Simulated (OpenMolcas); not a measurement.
# doublet [BI3]+ at 3 levels

Aim: a comparison of 3 runs (UHF/STO-3G, UHF/3-21G, ROMP2/def2-SVP) of doublet [BI3]+. 

The results are computed with OpenMolcas 26.06.

### Step 1. Starting point

[BI3]+: 4 atoms, total charge +1, spin state doublet. As SMILES of the parent species, `IB(I)I`. The shape is that of a PBE0-D4/def2-TZVP optimisation. That shape belongs to the parent species and isn't relaxed for this state.

Bond lengths: I1–B2 2.110 Å, B2–I3 2.110 Å, B2–I4 2.110 Å. Angles: I1–B2–I3 120.0°, I1–B2–I4 120.0°, I3–B2–I4 120.0°.

### Step 2. The energy at UHF/STO-3G (run 1)

mol.input reads:

```
* BI3 Hartree-Fock
&GATEWAY
BasLib=$CurrDir
Coord
4
bohr
I     -2.47270663    -0.55784715     3.05304153
B      0.02626719    -0.02853486    -0.00963760
I      3.54663799    -1.90163140    -0.05725870
I     -0.99494080     2.37406293    -3.02450666
Basis=STO-3G
Group=NoSym
&SEWARD
&SCF
UHF
Charge=1
Spin=2
Thresholds=1e-10 1e-07 1e-07 1e-05
PrOrbitals=1 2
```

The basis set STO-3G is read from a file made from the Basis Set Exchange's data (not shown).

On the command line:

```sh
export MOLCAS_MEM=1860
pymolcas mol.input > mol.log
```

The log of the run:

```text
--- Start Module: gateway ---
[...]
--- Stop Module: gateway /rc=_RC_ALL_IS_WELL_ ---
--- Start Module: seward ---
[...]
      Basis functions           86
--- Stop Module: seward /rc=_RC_ALL_IS_WELL_ ---
[...]
--- Start Module: scf ---
[...]
       Convergence after  24 Iterations
[...]
::    Total SCF energy                             -20576.2557635857
[...]
      Total spin, S                                     0.5011879461
[...]
      Total electronic charge=  163.000000
      Total            charge=    1.000000
[...]
      Dipole Moment (debye):
      Origin of the operator (angstrom)=    0.0139   -0.0151   -0.0051
                   X= -4.6766E-05               Y=  3.4015E-05               Z= -3.0347E-04           Total=  3.0893E-04
      Center of Charge (angstrom)
[...]
--- Stop Module: scf /rc=_RC_ALL_IS_WELL_ ---
[...]
```

It took 6.6 s on 1 thread of Arm Neoverse V2, shared host; peak memory 0.47 GiB.

### Step 3. The energy at UHF/3-21G (run 2)

input.xyz reads:

```xyz
4

I     -1.308500    -0.295200     1.615600
B      0.013900    -0.015100    -0.005100
I      1.876800    -1.006300    -0.030300
I     -0.526500     1.256300    -1.600500
```

calc.inp reads:

```
* BI3 Hartree-Fock
>>> EXPORT MOLCAS_PRINT=2
&gateway
baslib=$CurrDir
coord=input.xyz
basis=3-21G
group=NoSym
&seward
&scf
uhf
charge=1
spin=2
thresholds=1e-10 1e-07 1e-07 1e-05
prorbitals=1 2
```

The basis set 3-21G is read from a file made from the Basis Set Exchange's data (not shown).

On the command line:

```sh
export MOLCAS_MEM=1860
pymolcas calc.inp > calc.log
```

The log of the run:

```text
--- Start Module: gateway ---
[...]
--- Stop Module: gateway /rc=_RC_ALL_IS_WELL_ ---
--- Start Module: seward ---
[...]
      Basis functions          102
--- Stop Module: seward /rc=_RC_ALL_IS_WELL_ ---
[...]
--- Start Module: scf ---
[...]
       Convergence after  26 Iterations
[...]
::    Total SCF energy                             -20686.1604998625
[...]
      Total spin, S                                     0.5048115320
[...]
      Total electronic charge=  163.000000
      Total            charge=    1.000000
[...]
      Dipole Moment (debye):
      Origin of the operator (angstrom)=    0.0139   -0.0151   -0.0051
                   X= -1.5148E-04               Y=  1.5682E-04               Z= -1.0801E-04           Total=  2.4332E-04
      Center of Charge (angstrom)
[...]
--- Stop Module: scf /rc=_RC_ALL_IS_WELL_ ---
[...]
```

Wall time 11 s (1 thread of Arm Neoverse V2, shared host); peak memory 0.57 GiB.

### Step 4. The energy at ROMP2/def2-SVP (core potential) (run 3)

mol.inp reads:

```
&gateway
 baslib = $CurrDir
 coord
 4
 angstrom
 I       -1.308500      -0.295200       1.615600
 B        0.013900      -0.015100      -0.005100
 I        1.876800      -1.006300      -0.030300
 I       -0.526500       1.256300      -1.600500
 basis = def2-SVP
 group = NoSym

&seward

&scf
 uhf
 charge = 1
 spin = 2
 thresholds = 1e-10 1e-07 1e-07 1e-05
 prorbitals = 1 2

&rasscf
 fileorb = $Project.UnaOrb
 spin = 2
 nactel = 1 0 0
 inactive = 39
 ras2 = 1
 outorbitals = Canonical
 orblisting = Nothing

&caspt2
 ipea = 0.0
 frozen = 13
```

The basis set def2-SVP is read from a file made from the Basis Set Exchange's data (not shown).

On the command line:

```sh
export MOLCAS_MEM=1860
pymolcas mol.inp > mol.log
```

The log of the run:

```text
--- Start Module: gateway ---
[...]
--- Stop Module: gateway /rc=_RC_ALL_IS_WELL_ ---
[...]
      Basis functions           92
[...]
       Convergence after  25 Iterations
[...]
::    Total SCF energy                               -914.3441568678
[...]
      Total spin, S                                     0.5093925144
[...]
--- Start Module: rasscf ---
[...]
      Number of active orbitals                  1
[...]
      Spin quantum number                      0.5
[...]
      Active orbitals                            1
[...]
      Number of CSFs                             1
[...]
      Number of root(s) required                 1
[...]
      Convergence after  8 iterations
[...]
      printout of CI-coefficients larger than  0.05 for root  1
      energy=    -914.339611
      conf/sym  1     Coeff  Weight
             1  u   1.00000 1.00000
      Natural orbitals and occupation numbers for root  1
      sym 1:   1.000000
      ************************************************************************************************************************
      *                                                    Final results                                                     *
[...]
::    RASSCF root number  1 Total energy:   -914.33961057
[...]
      Total electronic charge=   79.000000
      Total            charge=    1.000000
[...]
      Dipole Moment (debye):
      Origin of the operator (angstrom)=    0.0139   -0.0151   -0.0051
                   X= -2.8829E-04               Y=  2.3869E-04               Z= -1.6472E-04           Total=  4.0892E-04
      Center of Charge (angstrom)
[...]
--- Stop Module: rasscf /rc=_RC_ALL_IS_WELL_ ---
[...]
--- Start Module: caspt2 ---
[...]
      E2 (Variational):          -0.4640824798
      Total energy:            -914.8036930477
[...]
      Reference weight:           0.79743
[...]
::    CASPT2 Root  1     Total energy:   -914.80369305
[...]
```

Run time: 17 s. Hardware: 1 thread of Arm Neoverse V2, shared host; peak memory 0.51 GiB.

### Step 5. All runs side by side

| run | level | frozen core orbitals | energy (Eh) | HOMO energy (eV) | LUMO energy (eV) | ⟨S²⟩ | wall time |
| --- | --- | --- | --- | --- | --- | --- | --- |
| 1 | UHF/STO-3G | – | -20576.255764 | -12.18 | -7.62 | 0.752 | 6.6 s |
| 2 | UHF/3-21G | – | -20686.160500 | -13.97 | -9.12 | 0.760 | 11 s |
| 3 | ROMP2/def2-SVP (core potential) | 13 | -914.803693 | – | – | – | 17 s |

### Step 6. Summary of results

| quantity | value |
| --- | --- |
| run 3: total energy | -914.80369 Eh |

Some runs of one species differ in core potentials or relativity; totals across that change don't compare. In run 1 the basis is minimal, so the values are rough. In runs 1, 2 relativity is left out where basis or elements ask for it. All runs together took 35 s, the longest 17 s.
